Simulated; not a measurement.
**SiSe (SMILES [Si][Se]) at 6 levels**

We compute a comparison of 6 runs (BHLYP/STO-3G, CAM-B3LYP/STO-3G, SVWN5/STO-3G, UB3LYP/STO-3G, revPBE/STO-3G, FCI/STO-3G) of SiSe. 

The results are computed with an electronic-structure code.

53 further runs of the same task are left out: 13 that didn't finish, 40 set aside as unsound or not needed.

## (1) Starting point

The species is SiSe (2 atoms), meant as a singlet with charge 0. As SMILES, `[Si][Se]`. The Se2–Si1 distance was set to 2.577 Å, away from the relaxed value.

Bond lengths: Si1–Se2 2.577 Å.

## (2) The energy at BHLYP/STO-3G (run 1)

molecule.yaml reads:

```yaml
crystal:
  periodic: [false, false, false]
  atoms:
    - {symbol: Si, position_ang: [0.000000, 0.000000, -0.484010]}
    - {symbol: Se, position_ang: [-0.000000, -0.000000, 2.093090]}
basis:
  gaussian:
    orbitals: STO-3G
hamiltonian:
  xc: {name: BHLYP}
accuracy: high
```

Launch:

```
dft run molecule.yaml --threads 1 --pin off --max-ram 3480MiB --events-out events.jsonl --progress --plain --runs-dir runs
```

Log:

```text
Warning: RAYON_NUM_THREADS=1 ignored (pool sized by the plan → 1); use --threads N
Functional definition: BHLYP
  name "BHLYP"
  parameter a = 0.5
  exchange = (1 - a)*b88_x + a*exact_x
  correlation = lyp_c
355 factors; integrals over basis functions are off by at most 1.2e-8 eV
mean field evaluation 1: about -72400.1781 eV, gradient 3.0e1 eV
mean field evaluation 2: about -72308.9473 eV, gradient 8.8e1 eV
mean field evaluation 4: about -72406.4262 eV, gradient 2.1e1 eV
mean field evaluation 8: about -72408.2523 eV, gradient 1.4e1 eV
mean field evaluation 16: about -72409.2820 eV, gradient 3.6e-3 eV
mean field -72409.28195815 eV, -2660.9920311880 hartree, gradient 3.6e-8 eV, S^2 0.000000; 0 other end points of the search recorded, 0 dependent functions left out
reference -72409.28197528 eV, -2660.9920318174 hartree; 24, 24 occupied and 3, 3 virtual orbitals, 355 factors
Total energy: -72409.28197528 eV, -2660.9920318174 hartree
```

It took 1.1 s on 1 thread of Arm Neoverse V1, shared host.

## (3) The energy at CAM-B3LYP/STO-3G (run 2)

input.yaml reads:

```yaml
crystal:
  periodic: [false, false, false]
  atoms:
    - {symbol: Si, position_ang: [0.000000, 0.000000, -0.484010]}
    - {symbol: Se, position_ang: [-0.000000, -0.000000, 2.093090]}
basis:
  gaussian: {orbitals: STO-3G}
hamiltonian: {xc: {name: CAM-B3LYP}}
accuracy: high
```

Launch:

```
dft run input.yaml --threads 1 --pin off --max-ram 3480MiB --events-out events.jsonl --progress --plain --runs-dir runs
```

Log:

```text
Warning: RAYON_NUM_THREADS=1 ignored (pool sized by the plan → 1); use --threads N
Functional definition: CAM-B3LYP
  name "CAM-B3LYP"
  parameter alpha = 0.19
  parameter beta = 0.46
  parameter omega = 0.33/bohr
  parameter ac = 0.81
  exchange = (1 - alpha - beta)*b88_x + beta*b88_x_sr(omega) + alpha*exact_x + beta*exact_x_lr(omega)
  correlation = (1 - ac)*vwn5_c + ac*lyp_c
355 factors; integrals over basis functions are off by at most 1.2e-8 eV
116 factors; integrals over basis functions are off by at most 1.3e-9 eV
mean field evaluation 1: about -72397.9451 eV, gradient 3.0e1 eV
mean field evaluation 2: about -72307.6917 eV, gradient 9.0e1 eV
mean field evaluation 4: about -72404.8734 eV, gradient 2.0e1 eV
mean field evaluation 8: about -72407.4711 eV, gradient 1.3e0 eV
mean field evaluation 16: about -72407.4590 eV, gradient 2.0e-4 eV
mean field -72407.45895238 eV, -2660.9250369614 hartree, gradient 1.1e-8 eV, S^2 0.000000; 0 other end points of the search recorded, 0 dependent functions left out
reference -72407.45896450 eV, -2660.9250374068 hartree; 24, 24 occupied and 3, 3 virtual orbitals, 355 factors
Total energy: -72407.45896450 eV, -2660.9250374068 hartree
```

Wall time 1.2 s (1 thread of Arm Neoverse V1, shared host); peak memory 0.091 GiB.

Runs 3 to 5 aren't shown in full; the table further down has their settings and results.

## (4) The energy at FCI/STO-3G (run 6)

run.yaml reads:

```yaml
crystal:
  periodic: [false, false, false]
  atoms:
    - {symbol: Si, position_ang: [0.000000, 0.000000, -0.484010]}
    - {symbol: Se, position_ang: [-0.000000, -0.000000, 2.093090]}
basis:
  gaussian: {orbitals: STO-3G}
correlation: {method: fci, frozen_orbitals: {Se: 9, Si: 5}}
accuracy: high
```

Launch:

```
dft run run.yaml --threads 1 --pin off --max-ram 3480MiB --events-out events.jsonl --progress --plain --runs-dir runs
```

Log, cut to the lines that bear on the results:

```text
Warning: RAYON_NUM_THREADS=1 ignored (pool sized by the plan → 1); use --threads N
Functional definition: HF
  name "HF"
[...]
355 factors; integrals over basis functions are off by at most 1.2e-8 eV
[...]
mean field -72355.77885460 eV, -2659.0258283981 hartree, gradient 1.4e-8 eV, S^2 0.000000; 2 other end points of the search recorded, 0 dependent functions left out; unrestricted orbitals would lower it
unrestricted determinant -72357.26764576 eV, -2659.0805404643 hartree, S^2 0.9793
14 core orbitals not correlated: weight in the atoms' cores, before any rotation towards them, 1.000 or more for the frozen orbitals, at most 0.000 for the correlated occupied ones
reference -72355.77885460 eV, -2659.0258283981 hartree; 10, 10 occupied and 3, 3 virtual orbitals, 355 factors
state -72359.36002869 eV, -2659.1574341186 hartree
Total energy: -72359.36002869 eV, -2659.1574341186 hartree
```

It took 0.97 s on 1 thread of Arm Neoverse V1, shared host.

## (5) The series

| run | level | frozen core orbitals | energy (Eh) | wall time |
| --- | --- | --- | --- | --- |
| 1 | BHLYP/STO-3G | – | -2660.992032 | 1.1 s |
| 2 | CAM-B3LYP/STO-3G | – | -2660.925037 | 1.2 s |
| 3 | SVWN5/STO-3G | – | -2656.112526 | 0.7 s |
| 4 | UB3LYP/STO-3G | – | -2660.896373 | 3.6 s |
| 5 | revPBE/STO-3G | – | -2660.642967 | 1.1 s |
| 6 | FCI/STO-3G | 14 | -2659.157434 | 0.97 s |

## (6) What came out

| quantity | value |
| --- | --- |
| run 6: total energy | -2659.15743 Eh |
| run 6: correlation energy (14 core orbitals frozen) | -131.6 mEh |

What this shows: Totals of different functionals can't be ranked against each other. In runs 1, 2, 3, 4, 5, 6 the basis is minimal, so the values are rough. Spin contamination of the reference: run 4 ⟨S²⟩ = 0.27. All runs together took 8.7 s, the longest 3.6 s.
